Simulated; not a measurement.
**NBrO (nitrosyl bromide): CCSDT(Q)/STO-3G**

What is the vertical singlet–triplet gap of NBrO (nitrosyl bromide) at CCSDT(Q)/STO-3G? 

The results are computed with an electronic-structure code.

51 further runs of the same task are left out: 13 that didn't finish, 38 set aside as unsound or not needed.

## Step 1: The molecule

NBrO has 3 atoms, charge 0, and is taken as a singlet. SMILES: `O=NBr`. The shape is that of a GFN2-xTB optimisation.

Bond lengths: O1–N2 1.157 Å, N2–Br3 1.983 Å. Angles: O1–N2–Br3 116.9°.

## Step 2: The energy at CCSDT(Q)/STO-3G

File molecule.yaml:

```yaml
basis:
  gaussian:
    orbitals: STO-3G
crystal:
  periodic: [false, false, false]
  atoms:
    - {symbol: O, position_ang: [0.940720, -0.638530, 0.448830]}
    - {symbol: "N", position_ang: [-0.074760, -0.582070, -0.103500]}
    - {symbol: Br, position_ang: [-0.865960, 1.220600, -0.345330]}
correlation:
  method: ccsdt_q
  frozen_orbitals: {Br: 9, "N": 1, O: 1}
scf:
  omitted_lower_state_checks: [cluster_reference, increment]
accuracy: high
```

Launch:

```sh
$ dft run molecule.yaml --threads 1 --pin off --max-ram 2610MiB --events-out events.jsonl --progress --plain --runs-dir runs
```

Standard output:

```text
Warning: RAYON_NUM_THREADS=1 ignored (pool sized by the plan → 1); use --threads N
Functional definition: HF
  name "HF"
  exchange = exact_x
  correlation = 0
these checks for a lower state are left out or cut short: cluster_reference, increment
396 factors; integrals over basis functions are off by at most 2.2e-8 eV
mean field evaluation 1: about -72710.2996 eV, gradient 2.3e1 eV
mean field evaluation 2: about -72710.4155 eV, gradient 2.3e1 eV
mean field evaluation 4: about -72713.0468 eV, gradient 2.8e0 eV
mean field evaluation 8: about -72713.1484 eV, gradient 3.6e-2 eV
mean field evaluation 16: about -72713.1419 eV, gradient 1.0e-8 eV
mean field -72713.14188819 eV, -2672.1586776531 hartree, gradient 1.0e-8 eV, S^2 0.000000; 0 other end points of the search recorded, 0 dependent functions left out; unrestricted orbitals would lower it
11 core orbitals not correlated: weight in the atoms' cores, before any rotation towards them, 1.000 or more for the frozen orbitals, at most 0.000 for the correlated occupied ones
reference -72713.14188819 eV, -2672.1586776531 hartree; 14, 14 occupied and 3, 3 virtual orbitals, 396 factors
second order -3.91759449 eV of doubles, -0.00000000 eV of singles
cycle   1  -4.07062669 eV  change   -1.5e-1 eV  update   1.1e-1
cycle   2  -4.37808277 eV  change   -3.1e-1 eV  update   6.3e-2
cycle   3  -4.61658747 eV  change   -2.4e-1 eV  update   3.2e-2
cycle   4  -4.62556390 eV  change   -9.0e-3 eV  update   1.2e-2
cycle   5  -4.63152934 eV  change   -6.0e-3 eV  update   8.1e-3
cycle   6  -4.63778801 eV  change   -6.3e-3 eV  update   4.2e-3
cycle   7  -4.64001485 eV  change   -2.2e-3 eV  update   2.7e-3
cycle   8  -4.63799274 eV  change    2.0e-3 eV  update   1.0e-3
cycle   9  -4.63875987 eV  change   -7.7e-4 eV  update   4.8e-4
cycle  10  -4.63932564 eV  change   -5.7e-4 eV  update   1.9e-4
cycle  11  -4.63934977 eV  change   -2.4e-5 eV  update   7.5e-5
cycle  12  -4.63940182 eV  change   -5.2e-5 eV  update   3.3e-5
cycle  13  -4.63940713 eV  change   -5.3e-6 eV  update   1.4e-5
cycle  14  -4.63939995 eV  change    7.2e-6 eV  update   5.9e-6
cycle  15  -4.63940997 eV  change   -1.0e-5 eV  update   3.0e-6
cycle  16  -4.63941293 eV  change   -3.0e-6 eV  update   1.0e-6
cycle  17  -4.63941207 eV  change    8.6e-7 eV  update   4.5e-7
cycle  18  -4.63941171 eV  change    3.6e-7 eV  update   2.5e-7
cycle  19  -4.63941138 eV  change    3.3e-7 eV  update   1.1e-7
cycle  20  -4.63941132 eV  change    6.3e-8 eV  update   6.1e-8
cycle  21  -4.63941134 eV  change   -2.7e-8 eV  update   3.9e-8
cycle  22  -4.63941037 eV  change    9.8e-7 eV  update   1.3e-7
cycle  23  -4.63941026 eV  change    1.1e-7 eV  update   5.1e-8
cycle  24  -4.63941024 eV  change    1.9e-8 eV  update   2.0e-8
cycle  25  -4.63941024 eV  change   5.2e-10 eV  update   1.1e-8
cycle  26  -4.63941025 eV  change   -1.3e-8 eV  update   5.9e-9
cycle  27  -4.63941026 eV  change   -3.5e-9 eV  update   3.5e-9
cycle  28  -4.63941026 eV  change  -1.7e-10 eV  update   1.7e-9
perturbative correction -0.02182843 eV, -0.0008021802 hartree
Total energy: -72717.80312688 eV, -2672.3299750155 hartree
Checks for a lower state left out: cluster_reference, increment
```

Run time: 1.5 s. Hardware: 1 thread of Arm Neoverse V1, shared host; peak memory 0.11 GiB.

## Step 3: The triplet, same level

File run.yaml:

```yaml
crystal:
  periodic: [false, false, false]
  atoms:
    - {symbol: O, position_ang: [0.940720, -0.638530, 0.448830]}
    - {symbol: "N", position_ang: [-0.074760, -0.582070, -0.103500]}
    - {symbol: Br, position_ang: [-0.865960, 1.220600, -0.345330]}
basis:
  gaussian:
    orbitals: STO-3G
correlation:
  method: ccsdt_q
  frozen_orbitals: {Br: 9, "N": 1, O: 1}
scf:
  omitted_lower_state_checks: [cluster_reference, increment]
accuracy: high
magnetization:
  spin_polarized: true
  initial_magnetization: 2
```

Launch:

```sh
$ dft run run.yaml --threads 1 --pin off --max-ram 2610MiB --events-out events.jsonl --progress --plain --runs-dir runs
```

Standard output:

```text
Warning: RAYON_NUM_THREADS=1 ignored (pool sized by the plan → 1); use --threads N
[... 4 set-up lines as earlier in the session ...]
these checks for a lower state are left out or cut short: cluster_reference, increment
396 factors; integrals over basis functions are off by at most 2.2e-8 eV
mean field evaluation 1: about -72711.4559 eV, gradient 1.0e1 eV
mean field evaluation 2: about -72711.6040 eV, gradient 1.0e1 eV
mean field evaluation 4: about -72712.6279 eV, gradient 1.9e0 eV
mean field evaluation 8: about -72712.7522 eV, gradient 1.8e-1 eV
mean field evaluation 16: about -72712.7532 eV, gradient 2.5e-8 eV
mean field evaluation 32: about -72710.4017 eV, gradient 7.6e-1 eV
mean field -72712.75322375 eV, -2672.1443944986 hartree, gradient 2.5e-8 eV, S^2 2.088097; 3 other end points of the search recorded, 0 dependent functions left out
11 core orbitals not correlated: weight in the atoms' cores, before any rotation towards them, 1.000 or more for the frozen orbitals, at most 0.000 for the correlated occupied ones
reference -72712.75322375 eV, -2672.1443944986 hartree; 15, 13 occupied and 2, 4 virtual orbitals, 396 factors
second order -2.43397762 eV of doubles, -0.00000000 eV of singles
cycle   1  -2.72406753 eV  change   -2.9e-1 eV  update   8.4e-2
cycle   2  -3.04190236 eV  change   -3.2e-1 eV  update   4.8e-2
cycle   3  -3.24427205 eV  change   -2.0e-1 eV  update   3.0e-2
cycle   4  -3.24758303 eV  change   -3.3e-3 eV  update   1.1e-2
cycle   5  -3.26135265 eV  change   -1.4e-2 eV  update   6.5e-3
cycle   6  -3.26945671 eV  change   -8.1e-3 eV  update   4.3e-3
cycle   7  -3.26629633 eV  change    3.2e-3 eV  update   2.5e-3
cycle   8  -3.26773174 eV  change   -1.4e-3 eV  update   1.4e-3
cycle   9  -3.26898055 eV  change   -1.2e-3 eV  update   7.7e-4
cycle  10  -3.26800359 eV  change    9.8e-4 eV  update   3.6e-4
cycle  11  -3.26805657 eV  change   -5.3e-5 eV  update   2.1e-4
cycle  12  -3.26804233 eV  change    1.4e-5 eV  update   9.9e-5
cycle  13  -3.26816081 eV  change   -1.2e-4 eV  update   4.2e-5
cycle  14  -3.26818465 eV  change   -2.4e-5 eV  update   1.9e-5
cycle  15  -3.26815934 eV  change    2.5e-5 eV  update   1.2e-5
cycle  16  -3.26814725 eV  change    1.2e-5 eV  update   6.5e-6
cycle  17  -3.26814436 eV  change    2.9e-6 eV  update   4.5e-6
cycle  18  -3.26814977 eV  change   -5.4e-6 eV  update   3.3e-6
cycle  19  -3.26815163 eV  change   -1.9e-6 eV  update   1.6e-6
cycle  20  -3.26815118 eV  change    4.6e-7 eV  update   9.7e-7
cycle  21  -3.26815024 eV  change    9.4e-7 eV  update   5.2e-7
cycle  22  -3.26815059 eV  change   -3.5e-7 eV  update   2.6e-7
cycle  23  -3.26815066 eV  change   -7.2e-8 eV  update   1.7e-7
cycle  24  -3.26815075 eV  change   -9.6e-8 eV  update   7.2e-8
cycle  25  -3.26815075 eV  change    1.8e-9 eV  update   4.3e-8
cycle  26  -3.26815055 eV  change    2.0e-7 eV  update   4.9e-8
cycle  27  -3.26815051 eV  change    4.1e-8 eV  update   2.3e-8
cycle  28  -3.26815048 eV  change    2.8e-8 eV  update   1.3e-8
cycle  29  -3.26815047 eV  change    1.0e-8 eV  update   7.3e-9
cycle  30  -3.26815047 eV  change    3.4e-9 eV  update   3.6e-9
cycle  31  -3.26815047 eV  change   5.8e-10 eV  update   2.0e-9
perturbative correction -0.01374260 eV, -0.0005050313 hartree
Total energy: -72716.03511682 eV, -2672.2650018444 hartree
Checks for a lower state left out: cluster_reference, increment
```

Wall time 4.2 s (1 thread of Arm Neoverse V1, shared host); peak memory 0.2 GiB.

## Step 4: Results

At CCSDT(Q)/STO-3G, 11 core orbitals frozen:

```
                                             quantity           value
                                singlet: total energy  -2672.32998 Eh
singlet: correlation energy (11 core orbitals frozen)      -171.3 mEh
                               singlet: T1 diagnostic           0.018
                                triplet: total energy  -2672.26500 Eh
triplet: correlation energy (11 core orbitals frozen)      -120.6 mEh
           triplet: ⟨S²⟩ of the reference determinant           2.088
                               triplet: T1 diagnostic           0.027
     vertical energy of the triplet above the singlet        1.768 eV
```

At this shape the triplet lies 1.77 eV (41 kcal/mol) above the singlet. In a minimal basis such a difference can be off by several eV, whatever the method. The restricted solution (singlet) is unstable to spin breaking: an unrestricted one lies lower.
